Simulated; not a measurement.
# A two-dimensional sheet of InP of the honeycomb type: buckling against lattice constant, part 3 of 3

A grid of calculations on a two-dimensional sheet of InP of the honeycomb type (2 atoms in the cell), to see where the energy is lowest and how it rises around there.

DFT LDA, scalar-relativistic, plane waves, PAW. The steps go on from the part before.

### Step 10. The run at (4.345 Å, 0.000 Å)

input.yaml reads:

```yaml
crystal:
  lattice:
    - [4.345, 0.0, 0.0]
    - [-2.1725, 3.7628803794, 0.0]
    - [0.0, 0.0, 28.0]
  atoms:
    - { symbol: In, position: [0.3333333333, 0.6666666667, 0.5] }
    - { symbol: P, position: [0.6666666667, 0.3333333333, 0.5] }
  periodic: [true, true, false]
basis:
  ecutwfc: 420
kpoints:
  mp_grid: { grid: [9, 9, 1] }
hamiltonian:
  xc: lda
scf:
  occupations: { method: gaussian, width: 0.02 }
output:
  forces: true
  stress: true
  eigenvalues: true
```

Launch:

```console
dft run input.yaml --threads 1 --pin off --max-ram 3072MiB --backend cpu --events-out ev --progress --plain --runs-dir out
```

Log (excerpt; [...] marks lines left out):

```text
[...]
SCF converged after 7 iterations
Free energy (F): -6182.255166 eV
[...]
E sigma→0 (E₀):  -6182.255027 eV
Entropy (-TS):   -0.000279 eV (-0.139 meV/atom)
Fermi energy:    -5.338835 eV
[...]
--- Forces (eV/Å), atoms counted from 1 ---
  atom   1  In     0.00000000    -0.00000000    -0.00000000
  atom   2  P      0.00000000     0.00000000     0.00000000
[...]
--- 2D stress c σ (N/m, compression-positive) ---
       -2.802262       0.000000       0.000000
        0.000000      -2.802262       0.000000
        0.000000       0.000000       0.000000
  P = ½ c Tr σ = -2.8023 N/m
--- Band table (eV; the first three rows and the last of 12) ---
  k-point 0: bands = ["-19.7561", "-19.6523", "-19.6523", "-19.5401", "-19.5401", "-15.5134", "-6.9587", "-6.0876", "-6.0876", "-5.6111", "-1.0358", "-1.0358", "-1.0267"]
[...]
  ° read free of the cell's end (the report's vacuum.weakly_bound_levels)
```

Run time: 7.1 s. Hardware: 1 thread of Arm Neoverse V2, shared host; peak memory 0.43 GiB.

This gives work function 5.34 eV.

### Step 11. Grid point (4.278 Å, 0.429 Å)

input.yaml reads:

```yaml
crystal:
  lattice:
    - [4.278, 0.0, 0.0]
    - [-2.139, 3.7048566774, 0.0]
    - [0.0, 0.0, 28.0]
  atoms:
    - { symbol: In, position: [0.3333333333, 0.6666666667, 0.5076607143] }
    - { symbol: P, position: [0.6666666667, 0.3333333333, 0.4923392857] }
  periodic: [true, true, false]
basis:
  ecutwfc: 420
kpoints:
  mp_grid: { grid: [9, 9, 1] }
hamiltonian:
  xc: lda
scf:
  occupations: { method: gaussian, width: 0.02 }
output:
  forces: true
  stress: true
  eigenvalues: true
```

Launch:

```console
dft run input.yaml --threads 1 --pin off --max-ram 3072MiB --backend cpu --events-out ev --progress --plain --runs-dir out
```

Log (excerpt; [...] marks lines left out):

```text
Warning: RAYON_NUM_THREADS=1 ignored (pool sized by the plan → 1); use --threads N
[...]
Pseudopotentials: kind: paw
Pseudopotential: In, paw, valence charge 13, recommended cutoff 420 eV (normal), In.paw
Pseudopotential: P, paw, valence charge 5, recommended cutoff 420 eV (normal), P.paw
Functional definition: SPW92
[...]
Crystal: 2 atoms, lattice volume = 443.783 Å³
Basis set: ecut = 420 eV, 8655 PW (Γ)
[...]
--- 2D stress c σ (N/m, compression-positive) ---
       -2.362048       0.000000       0.000000
        0.000000      -2.362048       0.000000
        0.000000       0.000000       0.000000
  P = ½ c Tr σ = -2.3620 N/m
--- Band table (eV; the first three rows and the last of 12) ---
  k-point 0: bands = ["-19.5403", "-19.4324", "-19.4324", "-19.3318", "-19.3318", "-15.4566", "-7.2997", "-5.7814", "-5.7814", "-4.8888", "-1.7048", "-0.7378", "-0.7378"]
[...]
  ° read free of the cell's end (the report's vacuum.weakly_bound_levels)
```

Wall time 7.8 s (1 thread of Arm Neoverse V2, shared host); peak memory 0.43 GiB.

Read from this run: gap on the mesh 0.49 eV (a mesh can miss band crossings, so it may be none).

### Step 12. Grid point (4.212 Å, 0.429 Å)

input.yaml, as its differences from that of step 11:

```diff
@@ -2,4 +2,4 @@
   lattice:
-    - [4.278, 0.0, 0.0]
-    - [-2.139, 3.7048566774, 0.0]
+    - [4.212, 0.0, 0.0]
+    - [-2.106, 3.6476990007, 0.0]
     - [0.0, 0.0, 28.0]
```

Launch:

```console
dft run input.yaml --threads 1 --pin off --max-ram 3072MiB --backend cpu --events-out ev --progress --plain --runs-dir out
```

Log (excerpt; [...] marks lines left out):

```text
[...]
SCF converged after 9 iterations
Free energy (F): -6182.394994 eV
[...]
E sigma→0 (E₀):  -6182.394994 eV
Fermi energy:    -5.002806 eV
[...]
--- Forces (eV/Å), atoms counted from 1 ---
  atom   1  In    -0.00000000    -0.00000000    -0.04858139
  atom   2  P      0.00000000     0.00000000     0.04858813
[...]
--- 2D stress c σ (N/m, compression-positive) ---
       -1.342709       0.000000       0.000000
        0.000000      -1.342709       0.000000
        0.000000       0.000000       0.000000
  P = ½ c Tr σ = -1.3427 N/m
--- Band table (eV; the first three rows and the last of 12) ---
  k-point 0: bands = ["-19.5427", "-19.4343", "-19.4343", "-19.3062", "-19.3062", "-15.5804", "-7.3608", "-5.7084", "-5.7084", "-4.6192", "-1.6880", "-0.6175", "-0.6175"]
[...]
  ° read free of the cell's end (the report's vacuum.weakly_bound_levels)
```

It took 7.5 s on 1 thread of Arm Neoverse V2, shared host; peak memory 0.43 GiB.

From the log: gap on the mesh 0.77 eV; ionisation potential 4.99 eV (top face), 5.78 eV (bottom face); electron affinity 4.22 eV (top face), 5.02 eV (bottom face).

### Step 13. All points together

64 points were computed. Energies in meV/atom, from the lowest computed point:

```
buckling: height of In1 above P2 (Å) ↓, lattice constant a of the sheet (both vectors scaled alike) (Å) →  3.879  3.946  4.012  4.079  4.145  4.212  4.278  4.345
                                                                                                    1.000    198    172    165    174    198    233    279    333
                                                                                                    0.857    146    102     82     81     97    128    169    222
                                                                                                    0.714    139     76     41     28     35     59     96    146
                                                                                                    0.571    165     83     33      8      6     23     56    102
                                                                                                    0.429    210    110     46     10      0     11     39     83
                                                                                                    0.286    257    143     68     23      7     13     38     79
                                                                                                    0.143    293    169     87     37     16     19     42     80
                                                                                                    0.000    306    179     94     42     20     22     44     81
```

The band gap on the k-mesh (eV) at each point:

| buckling: height of In1 above P2 (Å) ↓, lattice constant a of the sheet (both vectors scaled alike) (Å) → | 3.879 | 3.946 | 4.012 | 4.079 | 4.145 | 4.212 | 4.278 | 4.345 |
| --- | --- | --- | --- | --- | --- | --- | --- | --- |
| 1.000 | 0.42 | 0.54 | 0.64 | 0.72 | 0.79 | 0.85 | 0.89 | 0.93 |
| 0.857 | 0.88 | 0.99 | 1.08 | 1.16 | 1.22 | 1.17 | 1.07 | 0.98 |
| 0.714 | 1.31 | 1.42 | 1.51 | 1.45 | 1.33 | 1.19 | 1.05 | 0.89 |
| 0.571 | 1.71 | 1.80 | 1.66 | 1.50 | 1.30 | 1.03 | 0.79 | 0.56 |
| 0.429 | 2.04 | 1.90 | 1.69 | 1.37 | 1.07 | 0.77 | 0.49 | 0.24 |
| 0.286 | 2.15 | 1.90 | 1.55 | 1.21 | 0.87 | 0.55 | 0.25 | 0.00 |
| 0.143 | 2.20 | 1.83 | 1.46 | 1.10 | 0.75 | 0.41 | 0.08 | 0.00 |
| 0.000 | 2.18 | 1.80 | 1.43 | 1.06 | 0.71 | 0.36 | 0.03 | 0.00 |

### Step 14. What came out

What follows sums up all 3 parts.

| quantity | value |
| --- | --- |
| lowest point | (4.145 Å, 0.429 Å) |
| highest computed point | (4.345 Å, 1.000 Å), 333 meV/atom above the lowest |
| lowest point against the relaxed sheet | +0.001 eV |
| band gap on the k-mesh (eV) | 0.00 at (4.345 Å, 0.000 Å) to 2.20 at (3.879 Å, 0.143 Å); 1.07 at the lowest point |
| time for all points | 7.8 min on 1 thread, shared host |

The lowest computed point is at (4.145 Å, 0.429 Å). No other kind of well shows on this grid. The highest computed point, (4.345 Å, 1.000 Å), lies 333 meV/atom above the lowest. Round the minimum the valley is somewhat tilted: raising the first coordinate shifts the best value of the second coordinate downwards (coupling k₁₂/√(k₁₁k₂₂) about 0.4). The gap on the mesh closes on part of the grid.

These are semilocal Kohn-Sham gaps, which aren't the measured quantity. Such gaps usually fall short of the measured ones.
